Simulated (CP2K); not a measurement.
**PM3 run of CH5FOSn (SMILES [CH3][SnH]([OH])[F])**

What is the vertical ionisation energy of CH5FOSn at PM3? 

The results are computed with CP2K 2026.2.

2 further runs of the same task are left out: 2 set aside as unsound or not needed.

**1. The molecule**

The species is CH5FOSn (9 atoms), meant as a singlet with charge 0. SMILES: `[CH3][SnH]([OH])[F]`. Geometry: relaxed at PBE0-D4/def2-TZVP. This is one conformer, not always the lowest.

Bond lengths: C1–Sn2 2.120 Å, Sn2–O3 1.954 Å, Sn2–F4 1.928 Å, C1–H5 1.090 Å, C1–H6 1.090 Å, C1–H7 1.090 Å, Sn2–H8 1.697 Å, O3–H9 0.960 Å. Some angles: C1–Sn2–O3 112.2°, C1–Sn2–F4 104.4°, O3–Sn2–F4 104.6°, C1–Sn2–H8 121.5°, O3–Sn2–H8 105.6°, F4–Sn2–H8 107.3°, Sn2–C1–H5 109.8°, Sn2–C1–H6 110.0°, Sn2–C1–H7 108.7°, Sn2–O3–H9 113.8°.

**2. A single-point energy at PM3**

The input, job.inp:

```
&GLOBAL
  PROJECT_NAME job
  RUN_TYPE ENERGY
  PRINT_LEVEL MEDIUM
&END
&FORCE_EVAL
  METHOD Quickstep
  &DFT
    CHARGE 0
    MULTIPLICITY 1
    &QS
      METHOD PM3
      EPS_DEFAULT 1.0E-10
      &SE
        &COULOMB
          CUTOFF [angstrom] 50
          RC_RANGE [angstrom] 0
        &END
        &EXCHANGE
          CUTOFF [angstrom] 50
          RC_RANGE [angstrom] 0
        &END
      &END
    &END
    &POISSON
      PERIODIC NONE
      POISSON_SOLVER ANALYTIC
    &END
    &SCF
      SCF_GUESS ATOMIC
      EPS_SCF 1.0E-07
      MAX_SCF 40
      &OT ON
        MINIMIZER CG
        PRECONDITIONER FULL_ALL
      &END
      &OUTER_SCF
        EPS_SCF 1.0E-07
        MAX_SCF 5
      &END
    &END
    &PRINT
      &MOMENTS
        PERIODIC F
        REFERENCE COM
        MAX_MOMENT 1
      &END
      &MO_CUBES
        NLUMO 3
        NHOMO -1
        WRITE_CUBE F
      &END
      &HIRSHFELD OFF
      &END
    &END
  &END
  &SUBSYS
    &CELL
      ABC [angstrom] 11.5 11.5 10.8
      PERIODIC NONE
    &END
    &COORD
      C      4.994000     6.926200     5.273800
      Sn     5.070800     4.847900     5.684000
      O      6.869400     4.258900     6.171400
      F      4.728800     4.009300     3.981800
      H      3.980300     7.208700     4.990600
      H      5.298400     7.490700     6.154900
      H      5.671800     7.144400     4.448800
      H      4.033300     4.128300     6.818200
      H      7.519700     4.386900     5.477000
    &END
  &END
&END
```

Command:

```
$ OMP_NUM_THREADS=1 cp2k.psmp -i job.inp -o job.out
```

Output:

```text
CP2K| version string:                                       CP2K version 2026.2
[...]
 GLOBAL| Method name                                                        CP2K
[...]
 GLOBAL| Run type                                                         ENERGY
[...]
                             - Atoms:                                          9
[...]
                             - Spherical basis functions:                     21
[...]
 Number of electrons:                                                         26
[...]
     1 OT CG       0.15E+00    0.0     0.40528081       -33.5236099693 -3.35E+01
[...]
    39 OT CG       0.11E+00    0.0     0.00000010       -37.1819712539 -3.27E-13
  *** SCF run converged in    39 steps ***
  Core-core repulsion energy [eV]:                           1437.01320870098630
  Core Hamiltonian energy [eV]:                             -1687.78982485815504
  Two-electron integral energy [eV]:                        -1521.99255235072042
  Electronic energy [eV]:                                   -2448.78610103351502
  Total energy [eV]:                                        -1011.77289233252895
  Atomic reference energy [eV]:                              1007.58370800867158
  Heat of formation [kcal/mol]:                               -96.60489313094294
[...]
 SE_DIPOLE| Moment [Debye]          0.45089753      -2.39475122      -0.52147171
 SE_DIPOLE| Derivative [a.u.]       0.00000000       0.00000000       0.00000000
 *** WARNING in qs_scf_post_se.F:140 :: Printing of MO cube files not ***
 *** implemented for Semi-Empirical method.                           ***
 ENERGY| Total FORCE_EVAL ( QS ) energy [hartree]            -37.181971253871126
[...]
```

Wall time 1.6 s (1 thread of Intel Xeon at 2.70GHz, shared host); peak memory 0.19 GiB.

**3. The doublet cation, same level**

The input, gas.inp:

```
&FORCE_EVAL
 METHOD Quickstep
 &DFT
  CHARGE 1
  MULTIPLICITY 2
  SPIN_POLARIZED T
  &QS
   METHOD PM3
   EPS_DEFAULT 1.0E-10
   &SE
    &COULOMB
     CUTOFF [angstrom] 50
     RC_RANGE [angstrom] 0
    &END
    &EXCHANGE
     CUTOFF [angstrom] 50
     RC_RANGE [angstrom] 0
    &END
   &END
  &END
  &POISSON
   PERIODIC NONE
   POISSON_SOLVER ANALYTIC
  &END
  &SCF
   SCF_GUESS ATOMIC
   EPS_SCF 1.0E-07
   MAX_SCF 40
   &OT ON
    MINIMIZER CG
    PRECONDITIONER FULL_ALL
   &END
   &OUTER_SCF
    EPS_SCF 1.0E-07
    MAX_SCF 5
   &END
  &END
  &PRINT
   &MOMENTS
    PERIODIC F
    REFERENCE COM
    MAX_MOMENT 1
   &END
   &MO_CUBES
    NLUMO 3
    NHOMO -1
    WRITE_CUBE F
   &END
   &HIRSHFELD OFF
   &END
  &END
 &END
 &SUBSYS
  &CELL
   ABC [angstrom] 11.5 11.5 10.8
   PERIODIC NONE
  &END
  &COORD
   C      4.994000     6.926200     5.273800
   Sn     5.070800     4.847900     5.684000
   O      6.869400     4.258900     6.171400
   F      4.728800     4.009300     3.981800
   H      3.980300     7.208700     4.990600
   H      5.298400     7.490700     6.154900
   H      5.671800     7.144400     4.448800
   H      4.033300     4.128300     6.818200
   H      7.519700     4.386900     5.477000
  &END
 &END
&END
&GLOBAL
 PROJECT gas
 RUN_TYPE ENERGY
 PRINT_LEVEL MEDIUM
&END
```

Command:

```
$ OMP_NUM_THREADS=1 cp2k.psmp gas.inp > gas.out
```

Output:

```text
CP2K| version string:                                       CP2K version 2026.2
[...]
 GLOBAL| Method name                                                        CP2K
[...]
 GLOBAL| Run type                                                         ENERGY
[...]
                             - Atoms:                                          9
[...]
                             - Spherical basis functions:                     21
[...]
 Number of electrons:                                                         13
[...]
     1 OT CG       0.15E+00    0.0     0.20771714       -33.1688930070 -3.32E+01
[...]
    15 OT CG       0.92E+00    0.0     0.00000008       -36.7784501247 -1.48E-11
  *** SCF run converged in    15 steps ***
  Core-core repulsion energy [eV]:                           1437.01320870098630
  Core Hamiltonian energy [eV]:                             -1636.90931250253107
  Two-electron integral energy [eV]:                        -1601.79284038098831
  Electronic energy [eV]:                                   -2437.80573269302522
  Total energy [eV]:                                        -1000.79252399203892
  Atomic reference energy [eV]:                              1007.58370800867158
  Heat of formation [kcal/mol]:                               156.60843625884382
[...]
 SE_DIPOLE| Moment [Debye]         -2.86305182      -2.92285916      -1.59103183
 SE_DIPOLE| Derivative [a.u.]       0.00000000       0.00000000       0.00000000
 *** WARNING in qs_scf_post_se.F:140 :: Printing of MO cube files not ***
 *** implemented for Semi-Empirical method.                           ***
 ENERGY| Total FORCE_EVAL ( QS ) energy [hartree]            -36.778450124685904
[...]
```

Run time: 2.4 s. Hardware: 1 thread of Intel Xeon at 2.70GHz, shared host; peak memory 0.19 GiB.

**4. Outcome**

At PM3:

| quantity | value |
| --- | --- |
| singlet CH5FOSn: total energy | -37.18197 Eh |
| singlet CH5FOSn: dipole moment | 2.49 D |
| singlet CH5FOSn: heat of formation | -96.6 kcal/mol |
| doublet cation: total energy | -36.77845 Eh |
| doublet cation: heat of formation | 156.6 kcal/mol |
| vertical ionisation energy (to the doublet cation) | 10.980 eV |

What this shows: The vertical ionisation energy comes to 10.98 eV (253 kcal/mol).
